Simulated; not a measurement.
# A Zn vacancy in rutile ZnF2, 71 atoms, charge −2, part 2 of 4

unnamed code, PAW.

## 3. Single point with HSE06

File in.yaml:

```yaml
crystal:
  lattice:
    - [9.434236, 0.000000, 0.000000]
    - [0.000000, 9.434236, 0.000000]
    - [0.000000, 0.000000, 9.385863]
  atoms:
    - { symbol: Zn, position: [0.000095, 0.000347, 0.000510] }
    - { symbol: Zn, position: [0.000119, 0.000375, 0.333284] }
    - { symbol: Zn, position: [0.000128, 0.000381, 0.666057] }
    - { symbol: Zn, position: [0.000196, 0.500434, 0.999668] }
    - { symbol: Zn, position: [0.000207, 0.500426, 0.333311] }
    - { symbol: Zn, position: [0.000225, 0.500405, 0.666951] }
    - { symbol: Zn, position: [0.500212, 0.000424, 0.999657] }
    - { symbol: Zn, position: [0.500209, 0.000425, 0.333292] }
    - { symbol: Zn, position: [0.500201, 0.000416, 0.666934] }
    - { symbol: Zn, position: [0.500078, 0.500340, 0.007784] }
    - { symbol: Zn, position: [0.500120, 0.500375, 0.658778] }
    - { symbol: Zn, position: [0.254921, 0.255139, 0.169701] }
    - { symbol: Zn, position: [0.254988, 0.255189, 0.496887] }
    - { symbol: Zn, position: [0.248801, 0.248999, 0.833289] }
    - { symbol: Zn, position: [0.251646, 0.748991, 0.166487] }
    - { symbol: Zn, position: [0.251667, 0.748977, 0.500124] }
    - { symbol: Zn, position: [0.252642, 0.748010, 0.833295] }
    - { symbol: Zn, position: [0.748699, 0.251911, 0.166494] }
    - { symbol: Zn, position: [0.748704, 0.251908, 0.500134] }
    - { symbol: Zn, position: [0.747716, 0.252872, 0.833317] }
    - { symbol: Zn, position: [0.745269, 0.745484, 0.169703] }
    - { symbol: Zn, position: [0.745355, 0.745562, 0.496883] }
    - { symbol: Zn, position: [0.751469, 0.751678, 0.833292] }
    - { symbol: F, position: [0.152286, 0.152353, 0.002171] }
    - { symbol: F, position: [0.148188, 0.148286, 0.333332] }
    - { symbol: F, position: [0.152290, 0.152391, 0.664436] }
    - { symbol: F, position: [0.143738, 0.657688, 0.995974] }
    - { symbol: F, position: [0.145868, 0.656547, 0.333332] }
    - { symbol: F, position: [0.143769, 0.657663, 0.670661] }
    - { symbol: F, position: [0.657573, 0.143843, 0.995985] }
    - { symbol: F, position: [0.656408, 0.145993, 0.333307] }
    - { symbol: F, position: [0.657534, 0.143873, 0.670676] }
    - { symbol: F, position: [0.654743, 0.654795, 0.997193] }
    - { symbol: F, position: [0.658993, 0.659074, 0.333344] }
    - { symbol: F, position: [0.654751, 0.654824, 0.669406] }
    - { symbol: F, position: [0.345493, 0.345902, 0.997177] }
    - { symbol: F, position: [0.341249, 0.341640, 0.333258] }
    - { symbol: F, position: [0.345531, 0.345908, 0.669402] }
    - { symbol: F, position: [0.342801, 0.857003, 0.995936] }
    - { symbol: F, position: [0.343957, 0.854868, 0.333293] }
    - { symbol: F, position: [0.342808, 0.856993, 0.670628] }
    - { symbol: F, position: [0.856570, 0.343208, 0.995955] }
    - { symbol: F, position: [0.854488, 0.344316, 0.333280] }
    - { symbol: F, position: [0.856589, 0.343184, 0.670622] }
    - { symbol: F, position: [0.848001, 0.848319, 0.002146] }
    - { symbol: F, position: [0.852110, 0.852422, 0.333235] }
    - { symbol: F, position: [0.848013, 0.848333, 0.664393] }
    - { symbol: F, position: [0.097172, 0.403219, 0.165515] }
    - { symbol: F, position: [0.097168, 0.403187, 0.501091] }
    - { symbol: F, position: [0.100303, 0.404049, 0.833320] }
    - { symbol: F, position: [0.099038, 0.901408, 0.165157] }
    - { symbol: F, position: [0.099043, 0.901407, 0.501431] }
    - { symbol: F, position: [0.097047, 0.903359, 0.833286] }
    - { symbol: F, position: [0.607027, 0.393239, 0.146420] }
    - { symbol: F, position: [0.607009, 0.393247, 0.520086] }
    - { symbol: F, position: [0.597748, 0.402628, 0.833269] }
    - { symbol: F, position: [0.597259, 0.903275, 0.165517] }
    - { symbol: F, position: [0.597279, 0.903299, 0.501072] }
    - { symbol: F, position: [0.596412, 0.900149, 0.833296] }
    - { symbol: F, position: [0.403077, 0.097495, 0.165513] }
    - { symbol: F, position: [0.403084, 0.097494, 0.501079] }
    - { symbol: F, position: [0.403956, 0.100634, 0.833300] }
    - { symbol: F, position: [0.393223, 0.607557, 0.146436] }
    - { symbol: F, position: [0.393266, 0.607565, 0.520144] }
    - { symbol: F, position: [0.402526, 0.598136, 0.833294] }
    - { symbol: F, position: [0.901267, 0.099401, 0.165146] }
    - { symbol: F, position: [0.901243, 0.099389, 0.501419] }
    - { symbol: F, position: [0.903236, 0.097429, 0.833283] }
    - { symbol: F, position: [0.903184, 0.597610, 0.165535] }
    - { symbol: F, position: [0.903161, 0.597550, 0.501099] }
    - { symbol: F, position: [0.900048, 0.596737, 0.833292] }
  symmetry: { detect: false }
kpoints:
  mp_grid: { grid: [1, 1, 1], shift: [0.25, 0.25, 0.25] }
hamiltonian:
  xc: hse06
total_charge: -2
scf:
  occupations: { method: fermi_dirac, width: 0.01 }
output:
  forces: true
  eigenvalues: true
  populations: true
  charged_corrections: { epsilon: 9 }
  eigenstates: { kpoints: [[0.25, 0.25, 0.25]], e_range: [-6.0, 6.0], localisation: true }
```

Launch:

```console
$ dft run in.yaml --threads 8 --pin off --max-ram 118750MiB --runs-dir r --events-out ev --progress --plain --backend cuda --devices 0, --max-vram 170GiB
```

What it wrote:

```text
Pseudopotentials: kind: paw
Functional definition: HSE06
  parameter a = 0.25
  parameter omega = 0.11/bohr
  exchange = pbe_x - a*pbe_x_sr(omega) + a*exact_x_sr(omega)
  correlation = pbe_c
Crystal: 71 atoms, lattice volume = 835.387 Å³
Basis set: ecut = 420 eV, 16327 PW (Γ), exchange–correlation on 128×128×128 points (8 copies of the dense FFT grid, shifted against one another)
Bands: 378, of which v1, the nominal top of the filled ones, is band 307 counted from 1 (306 counted from 0)
Symmetry: 1 space group operations
k-points: 1
Non-local potential: Zn, projectors of the file, l = 0: 2, l = 1: 2, l = 2: 3, l = 3: 1
Non-local potential: F, projectors of the file, l = 0: 2, l = 1: 2, l = 2: 1
PAW form: soft (Blöchl's): semilocal exchange-correlation on the pseudo side does not see the compensation charge
PAW frozen core: Zn, regenerated for the run's functional, and the local potential with it (the file was generated under x = pbe(κ = 0.804, μ = 0.2195149727645171), c = pbe(β = 0.06672455060314922))
PAW frozen core: F, regenerated for the run's functional, and the local potential with it (the file was generated under x = pbe(κ = 0.804, μ = 0.2195149727645171), c = pbe(β = 0.06672455060314922))
PAW one-centre angular grid: Zn, 590 points (default); XC on 64 Gauss nodes
PAW one-centre angular grid: F, 110 points (default); XC on 64 Gauss nodes
Initial density: superposition of atomic densities (neutral atoms scaled as one to the charged cell's electrons: chi_scale 0, normalization atom), corrected by the library's trained network
Initial wavefunctions: pseudopotential atomic-orbital guess
Functional: x = pbe(κ = 0.804, μ = 0.2195149727645171), c = pbe(β = 0.06672455060314922), warm-up for x = pbe(κ = 0.804, μ = 0.2195149727645171) + 0.25 (exact − pbe) at short range (hse, ω = 0.20786987370883472 Å⁻¹), c = pbe(β = 0.06672455060314922); HSE06 as pw.x's `hse` composes it (authors' and Libxc's form: `xc: wpbeh`)
SCF iter   1: F=—  HF=-115156.648709 eV  |F-HF|=—  |Δ(HF+E_count)|=         —  Δρ=1.21e-2  dr2=7.12e-1  ethr=1.77e-3  ⟨swp⟩=18.0  Hψ=1743  notcnv=0
preconditioner: auto → none  [insulator: Δε(μ)=3.940 eV  Ē_g=16.145 eV  σ=0.010 eV  W_gap=1.00  n_scr=250 (ndim 8)  ℏωp=31.8 eV  f_vac=0.139  D(μ)=0.00/eV (n_scr^D=0)]
iter 2 solved again at ethr=3.84e-6 eV; its pass at ethr=1.16e-4 eV (dr2=2.36e-2 eV) is discarded
SCF iter   2: F=—  HF=-115156.414858 eV  |F-HF|=—  |Δ(HF+E_count)|=   2.34e-1  Δρ=2.41e-3  dr2=2.38e-2  ethr=3.84e-6  ⟨swp⟩=16.0  Hψ=2024  notcnv=0  defer=4
[... 2 lines left out ...]
SCF 1 stopped early in 4 iterations: F = -115156.397919 eV  dr2 = 7.35e-4
Initial density: handed on by an earlier stage of this run
Initial wavefunctions: those handed on with the density
Functional: x = pbe(κ = 0.804, μ = 0.2195149727645171) + 0.25 (exact − pbe) at short range (hse, ω = 0.20786987370883472 Å⁻¹), c = pbe(β = 0.06672455060314922); HSE06 as pw.x's `hse` composes it (authors' and Libxc's form: `xc: wpbeh`)
[... 1 line left out ...]
Frozen-core exchange: fock
[... 8 lines left out ...]
SCF 2 stopped early in 7 iterations: F = -115153.028447 eV  dr2 = 2.86e-5
  Residual-converged pass: ⟨swp⟩=3.0  Hψ=888  notcnv=0  max |occ|·‖R‖ = 5.0e-6 eV (tolerance 6.7e-6 eV)  dr2=2.86e-5  dr2_onsite=2.02e-6  max |Δocc| = 0.0e0
hybrid outer 1: dexx = +3.530e-1 eV, tail = 1.10e-3 eV
[... 3 lines left out ...]
SCF iter   3: F=—  HF=-115153.017498 eV  |F-HF|=—  |Δ(HF+E_count)|=   1.00e-6  Δρ=1.22e-5  dr2=5.12e-7  ethr=4.88e-10  ⟨swp⟩=6.0  Hψ=1035  notcnv=0
SCF iter   4: F=—  HF=-115153.017500 eV  |F-HF|=—  |Δ(HF+E_count)|=   2.23e-6  Δρ=9.17e-6  dr2=2.73e-7  ethr=6.22e-11  ⟨swp⟩=7.0  Hψ=1390  notcnv=0  defer=9
SCF iter   5: F=-115153.017500 eV  HF=-115153.017500 eV  |F-HF|=4.96e-9  |Δ(HF+E_count)|=   2.70e-8  Δρ=2.60e-6  dr2=1.81e-8  ethr=4.41e-11  ⟨swp⟩=7.0  Hψ=963  notcnv=0  defer=1
SCF 3 converged in 5 iterations: F = -115153.017500 eV  dr2 = 1.81e-8
[... 59 lines left out ...]
  atom  30  F     -0.01087565     0.00195005    -0.00448592
  atom  31  F     -0.00961807    -0.01249360     0.00025506
  atom  32  F     -0.01022806     0.00184374     0.00298491
  atom  33  F      0.00019920     0.00064371    -0.01859935
  atom  34  F      0.01678357     0.01690014    -0.00113713
  atom  35  F      0.00074406     0.00098227     0.01822738
  atom  36  F      0.00014380    -0.00059345    -0.01816030
  atom  37  F     -0.01581933    -0.01615916     0.00088997
  atom  38  F     -0.00036115    -0.00015183     0.01806682
  atom  39  F      0.01098665    -0.00238621    -0.00374987
  atom  40  F      0.00964080     0.01217062    -0.00012480
  atom  41  F      0.01074483    -0.00203109     0.00416402
  atom  42  F     -0.00119999     0.01000569    -0.00356018
  atom  43  F      0.01233016     0.00905569     0.00059629
  atom  44  F     -0.00209809     0.00965302     0.00427793
  atom  45  F      0.02257252     0.02285529    -0.01614103
  atom  46  F     -0.00091554    -0.00062527     0.00108929
  atom  47  F      0.02335286     0.02335242     0.01683806
  atom  48  F      0.00487831    -0.00367371    -0.00796449
  atom  49  F      0.00586073    -0.00307403     0.00780587
  atom  50  F     -0.00002275    -0.00248949    -0.00041938
  atom  51  F     -0.01397134     0.01396397     0.00017061
  atom  52  F     -0.01444984     0.01380742    -0.00026335
  atom  53  F      0.00418915    -0.00401388    -0.00029680
  atom  54  F      0.03346331    -0.03253785    -0.02260959
  atom  55  F      0.03435903    -0.03388641     0.02421131
  atom  56  F      0.03240277    -0.03208935     0.00061439
  atom  57  F      0.00338051    -0.00527001    -0.00818677
  atom  58  F      0.00324210    -0.00484298     0.00836666
  atom  59  F      0.00225453    -0.00033369    -0.00007816
  atom  60  F     -0.00243223     0.00498091    -0.00818985
  atom  61  F     -0.00288342     0.00556393     0.00800135
  atom  62  F     -0.00226747     0.00076645    -0.00010697
  atom  63  F     -0.03275497     0.03271290    -0.02366937
  atom  64  F     -0.03441276     0.03285227     0.02269663
  atom  65  F     -0.03334688     0.03274551    -0.00003491
  atom  66  F      0.01376606    -0.01387211     0.00039944
  atom  67  F      0.01401392    -0.01434667     0.00025540
  atom  68  F     -0.00435301     0.00425716     0.00010077
  atom  69  F     -0.00567943     0.00266862    -0.00828745
  atom  70  F     -0.00488280     0.00428330     0.00777854
  atom  71  F      0.00009333     0.00209329     0.00014716
  max |Σ_I F_I| component: 1.30e-4 eV/Å
--- Charged-cell corrections in eV (Makov–Payne, q = -2.000 e, ε = 9.000) ---
  F (periodic)     = -115153.017499  (uncorrected; the corrections below are reported, never added to it)
  E_corr1          = +0.964002  (monopole, q²α_M/2εL)
  F Makov-Payne    = -115152.053498  (F + E_corr1; no measured alignment; for a localised charge, not one spread in a band: unchecked)
--- Band table (eV) ---
[... 1 line left out ...]
--- Löwdin populations: 71 sites ---
  site symbol       q [e]
     0     Zn     10.4037
     1     Zn     10.4044
     2     Zn     10.4037
     3     Zn     10.4030
     4     Zn     10.4016
     5     Zn     10.4030
     6     Zn     10.4030
     7     Zn     10.4016
     8     Zn     10.4030
     9     Zn     10.3937
    10     Zn     10.3937
    11     Zn     10.4029
    12     Zn     10.4029
    13     Zn     10.4023
    14     Zn     10.4017
    15     Zn     10.4017
    16     Zn     10.4039
    17     Zn     10.4017
    18     Zn     10.4017
    19     Zn     10.4039
    20     Zn     10.4029
    21     Zn     10.4029
    22     Zn     10.4023
    23      F      7.7504
    24      F      7.7540
    25      F      7.7504
    26      F      7.7516
    27      F      7.7509
    28      F      7.7516
    29      F      7.7516
    30      F      7.7509
    31      F      7.7516
    32      F      7.7514
    33      F      7.7408
    34      F      7.7514
    35      F      7.7514
    36      F      7.7409
    37      F      7.7514
    38      F      7.7516
    39      F      7.7509
    40      F      7.7516
    41      F      7.7516
    42      F      7.7509
    43      F      7.7516
    44      F      7.7504
    45      F      7.7540
    46      F      7.7504
    47      F      7.7506
    48      F      7.7506
    49      F      7.7510
    50      F      7.7490
    51      F      7.7490
    52      F      7.7515
    53      F      7.7574
    54      F      7.7574
    55      F      7.7527
    56      F      7.7505
    57      F      7.7506
    58      F      7.7510
    59      F      7.7506
    60      F      7.7505
    61      F      7.7510
    62      F      7.7574
    63      F      7.7574
    64      F      7.7527
    65      F      7.7490
    66      F      7.7490
    67      F      7.7515
    68      F      7.7506
    69      F      7.7506
    70      F      7.7510
  spilling = 0.004396 (of n_electrons = 614.000000)
```

Run time: 16 s. Hardware: 1 × NVIDIA GB200 with 8 threads of Arm Neoverse-V2, shared host; peak host memory 3.3 GiB.

Spacing of the frontier levels at the single k point (¼, ¼, ¼): 6.46 eV (1.895 to 8.358 eV).

The states next to the gap (eigenstates.tsv), from the top filled level:

| level (eV) | spin | filling | atoms sharing it | main element | its share | largest atom |
| --- | --- | --- | --- | --- | --- | --- |
| -0.50 | both | 2.00 | 28.6 | F | 0.68 | – |
| -0.48 | both | 2.00 | 36.1 | F | 0.64 | – |
| -0.42 | both | 2.00 | 21.3 | F | 0.71 | F34 (0.13) |
| -0.35 | both | 2.00 | 13.2 | F | 0.73 | F37 (0.17) |
| -0.32 | both | 2.00 | 19.9 | F | 0.69 | F37 (0.13) |
| -0.14 | both | 2.00 | 20.3 | F | 0.64 | – |
| 0.00 | both | 2.00 | 15.0 | F | 0.64 | Zn11 (0.10) |
| 6.46 | both | 0.00 | 66.8 | F | 0.59 | – |

The largest force by HSE06 is only 0.10 eV/Å (on Zn10), so the positions lie close to this level's own in this cell.

(Continued in part 3 of 4.)
